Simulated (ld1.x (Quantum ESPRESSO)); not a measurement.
# Er: generating and testing a TM potential

Task: generate the file, and judge it by its errors in other configurations, its logarithmic derivatives, its ghosts and its cutoff.

The numbers are computed with ld1.x (Quantum ESPRESSO) 7.5 (LDA (PW92), scalar-relativistic, spin-unpolarised reference atom).

## 1. Starting point

Typed settings, in words:

- element: erbium (Er, Z = 68)
- type: norm-conserving Troullier–Martins (Kleinman–Bylander form)
- frozen core: [Xe]
- valence charge: 14
- reference configuration: 4f12 5d0 6s1.5 6p0.5
- partial waves: 6s (bound): rc 2.65 bohr; 6p (bound): rc 4.20 bohr; 5d (bound, empty): rc 2.90 bohr; 4f (bound): rc 1.35 bohr
- local potential: all-electron potential smoothed inside 2.20 bohr (lloc = -2)
- core correction: a·sin(br)/r model core, default radius (core density twice the valence density)

The nodes and maxima of the atom's own shells, from an earlier all-electron run, set the scale for the radii.

All-electron outer shells of the reference configuration (LDA (PW92), scalar-relativistic, ld1.x):

```
shell  level (eV)  outermost node (bohr)  outermost maximum (bohr)
   5s      -52.83                   0.60                      1.11
   5p      -27.33                   0.65                      1.28
   6s       -4.45                   1.51                      3.26
   4f       -4.14                      –                      0.51
   5d       -1.65                   0.73                      2.08
   6p       -1.55                   1.86                      4.62
```

## 2. Generation

Contents of Er.in:

```
 &input
   title='Er', zed=68., rel=1, dft='PW', iswitch=3,
   config='[Xe] 4f12 5d0 6s1.5 6p0.5',
   nld=4, rlderiv=4.55, eminld=-2.0, emaxld=5.0, deld=0.02
 /
 &inputp
   pseudotype=2, tm=.true., lloc=-2, rcloc=2.20,
   nlcc=.true.,
   file_pseudopw='Er.UPF', file_wfcaegen='ae.wfc', file_wfcncgen='nc.wfc', file_beta='beta', file_chi='chi'
 /
4
6S  1  0   1.50   0.00  2.65  2.65  0.0
6P  2  1   0.50   0.00  4.20  4.20  0.0
5D  3  2   0.00   0.00  2.90  2.90  0.0
4F  4  3  12.00   0.00  1.35  1.35  0.0
 &test
   configts(1)='4f12 5d0 6s1.5 6p0.5'
 /
```

Run with:

```bash
$ ld1.x < Er.in > Er.out
```

What the program wrote to Er.out (without the banner and most projector matrices):

```text
     Program LD1 v.7.5
     --------------------------- All-electron run ----------------------------

     Er
     scalar relativistic calculation

     atomic number is 68.00
     dft =PW   lsd =0 sic =0 latt =0  beta=0.20 tr2=1.0E-14
     Exchange-correlation= PW
                           (   1   4   0   0   0   0   0)
     mesh =1267 r(mesh) = 100.03222 a.u. xmin = -7.00 dx = 0.01250
     1 Ry =  13.60569312 eV, c = 137.03599908

     n l     nl                  e(Ry)          e(Ha)          e(eV)
     1 0     1S 1( 2.00)     -4213.4011     -2106.7005    -57326.2417
     2 0     2S 1( 2.00)      -707.9633      -353.9816     -9632.3310
     2 1     2P 1( 6.00)      -626.4111      -313.2056     -8522.7578
     3 0     3S 1( 2.00)      -158.6302       -79.3151     -2158.2738
     3 1     3P 1( 6.00)      -133.8260       -66.9130     -1820.7961
     4 0     4S 1( 2.00)       -31.2923       -15.6461      -425.7533
     4 1     4P 1( 6.00)       -23.1307       -11.5654      -314.7096
     3 2     3D 1(10.00)      -102.7237       -51.3618     -1397.6270
     5 0     5S 1( 2.00)        -3.8833        -1.9416       -52.8345
     5 1     5P 1( 6.00)        -2.0089        -1.0044       -27.3322
     4 2     4D 1(10.00)       -12.1994        -6.0997      -165.9819
     4 3     4F 1(12.00)        -0.3045        -0.1523        -4.1431
     5 2     5D 1( 0.00)        -0.1211        -0.0605        -1.6470
     6 0     6S 1( 1.50)        -0.3273        -0.1636        -4.4530
     6 1     6P 1( 0.50)        -0.1140        -0.0570        -1.5506

     final scf error:  5.5E-15 reached in  36 iterations

     Etot =  -26156.113503 Ry,  -13078.056752 Ha, -355872.053615 eV

     Ekin =   28354.416396 Ry,   14177.208198 Ha,  385781.488169 eV
     Encl =  -64208.133882 Ry,  -32104.066941 Ha, -873596.165592 eV
     Eh   =   10236.278415 Ry,    5118.139208 Ha,  139271.662840 eV
     Exc  =    -538.674433 Ry,    -269.337217 Ha,   -7329.039031 eV

     normalization and overlap integrals

     s(1S/1S) =  1.000000  <r> =   0.0204  <r2> =    0.0006  r(max) =   0.0128
     s(2S/2S) =  1.000000  <r> =   0.0865  <r2> =    0.0088  r(max) =   0.0728
     s(2P/2P) =  1.000000  <r> =   0.0767  <r2> =    0.0072  r(max) =   0.0596
     s(3S/3S) =  1.000000  <r> =   0.2256  <r2> =    0.0581  r(max) =   0.2081
     s(3P/3P) =  1.000000  <r> =   0.2247  <r2> =    0.0585  r(max) =   0.2030
     s(4S/4S) =  1.000000  <r> =   0.5084  <r2> =    0.2919  r(max) =   0.4750
     s(4P/4P) =  1.000000  <r> =   0.5394  <r2> =    0.3312  r(max) =   0.4931
     s(3D/3D) =  1.000000  <r> =   0.2039  <r2> =    0.0488  r(max) =   0.1662
     s(5S/5S) =  1.000000  <r> =   1.2524  <r2> =    1.7692  r(max) =   1.1113
     s(5P/5P) =  1.000000  <r> =   1.4972  <r2> =    2.5613  r(max) =   1.2751
     s(4D/4D) =  1.000000  <r> =   0.5840  <r2> =    0.3963  r(max) =   0.5120
     s(4F/4F) =  1.000001  <r> =   0.8306  <r2> =    0.9673  r(max) =   0.5056
     s(5D/5D) =  1.000000  <r> =   3.3376  <r2> =   14.3708  r(max) =   2.0761
     s(6S/6S) =  1.000000  <r> =   3.9066  <r2> =   17.4258  r(max) =   3.2560
     s(6P/6P) =  1.000000  <r> =   5.6797  <r2> =   37.2529  r(max) =   4.6205

     ------------------------ End of All-electron run ------------------------

     --------------------- Generating NC pseudopotential ---------------------

      Generating local potential from pseudized AE potential:
      Matching radius rcloc =   2.2000
      Enforcing V''(0)=0 (lloc=-2)

      Local pseudo, rcloc= 2.183 Estimated cut-off energy=     6.72 Ry

      Computing core charge for nlcc:

       r > 0.68 : true rho core
       r < 0.68 : rho core = a sin(br)/r    a=  66.43  b=   3.73

      Integrated core pseudo-charge :  24.75

      Wfc   6S  rcut= 2.666  Using Troullier-Martins method

      Wfc   6P  rcut= 4.181  Using Troullier-Martins method

      Wfc   5D  rcut= 2.873  Using Troullier-Martins method

      Wfc   4F  rcut= 1.357  Using Troullier-Martins method

     ------------------- End of pseudopotential generation -------------------

     [... the all-electron block is printed once more ...]


     Computing logarithmic derivative in   4.53471
     Computing logarithmic derivative in   4.53471
     Computing the partial wave expansion
     R is outside the sphere for l=    0 j= 0.00
     R is outside the sphere for l=    1 j= 0.00
     R is outside the sphere for l=    2 j= 0.00
     R is outside the sphere for l=    3 j= 0.00

     ---------------------- Testing the pseudopotential ----------------------

     Er
     scalar relativistic calculation

     atomic number is 68.00   valence charge is 14.00
     dft =PW   lsd =0 sic =0 latt =0  beta=0.20 tr2=1.0E-14
     mesh =1267 r(mesh) = 100.03222 xmin = -7.00 dx = 0.01250

     n l     nl             e AE (Ry)        e PS (Ry)    De AE-PS (Ry)
     4 3     4F   1(12.00)       -0.30451       -0.30451       -0.00000
     3 2     5D   1( 0.00)       -0.12105       -0.12105       -0.00000
     1 0     6S   1( 1.50)       -0.32729       -0.32729       -0.00000
     2 1     6P   1( 0.50)       -0.11396       -0.11396        0.00000

     eps = 2.8E-15  iter =  8

     Etot =  -26156.113503 Ry,  -13078.056752 Ha, -355872.053615 eV
     Etotps =  -228.116409 Ry,    -114.058204 Ha,   -3103.681855 eV

     Ekin =     371.765394 Ry,     185.882697 Ha,    5058.125859 eV
     Encl =    -341.717650 Ry,    -170.858825 Ha,   -4649.305478 eV
     Ehrt =     166.078520 Ry,      83.039260 Ha,    2259.613382 eV
     Ecxc =     -99.340724 Ry,     -49.670362 Ha,   -1351.599409 eV
     (Ecc =     -60.651652 Ry,     -30.325826 Ha,    -825.207762 eV)
     Epseu=    -324.901949 Ry,    -162.450974 Ha,   -4420.516209 eV

     ---------------------- End of pseudopotential test ----------------------
```

Wall time 2.9 s (1 thread of Neoverse-V1, shared host). (Generation and the later configuration tests together.)

Partial waves on a coarse radial grid (AE all-electron, PS pseudo):

```csv
r (bohr),6p AE,6p PS,6s AE,6s PS
0.210,-0.0470,0.0015,-0.0742,0.0220
0.420,0.1036,0.0060,0.1550,0.0444
0.630,0.0049,0.0136,-0.0495,0.0675
0.840,-0.1219,0.0245,-0.2299,0.0920
1.050,-0.1794,0.0388,-0.2513,0.1188
1.260,-0.1733,0.0568,-0.1642,0.1499
1.470,-0.1276,0.0785,-0.0303,0.1876
1.680,-0.0622,0.1042,0.1106,0.2349
1.890,0.0103,0.1338,0.2384,0.2934
2.100,0.0823,0.1670,0.3447,0.3611
2.310,0.1496,0.2031,0.4276,0.4299
2.520,0.2104,0.2411,0.4884,0.4884
2.730,0.2637,0.2794,0.5298,0.5298
2.940,0.3096,0.3165,0.5548,0.5548
3.150,0.3483,0.3508,0.5663,0.5663
3.360,0.3802,0.3808,0.5671,0.5671
3.570,0.4057,0.4058,0.5593,0.5593
3.780,0.4255,0.4255,0.5449,0.5449
3.990,0.4401,0.4401,0.5256,0.5256
4.200,0.4499,0.4499,0.5027,0.5027
4.410,0.4557,0.4557,0.4773,0.4773
4.620,0.4577,0.4577,0.4505,0.4505
4.830,0.4566,0.4566,0.4228,0.4228
5.040,0.4527,0.4527,0.3950,0.3950
5.250,0.4465,0.4465,0.3675,0.3675
5.460,0.4383,0.4383,0.3406,0.3406
```

(Continued in part 2 of 2.)
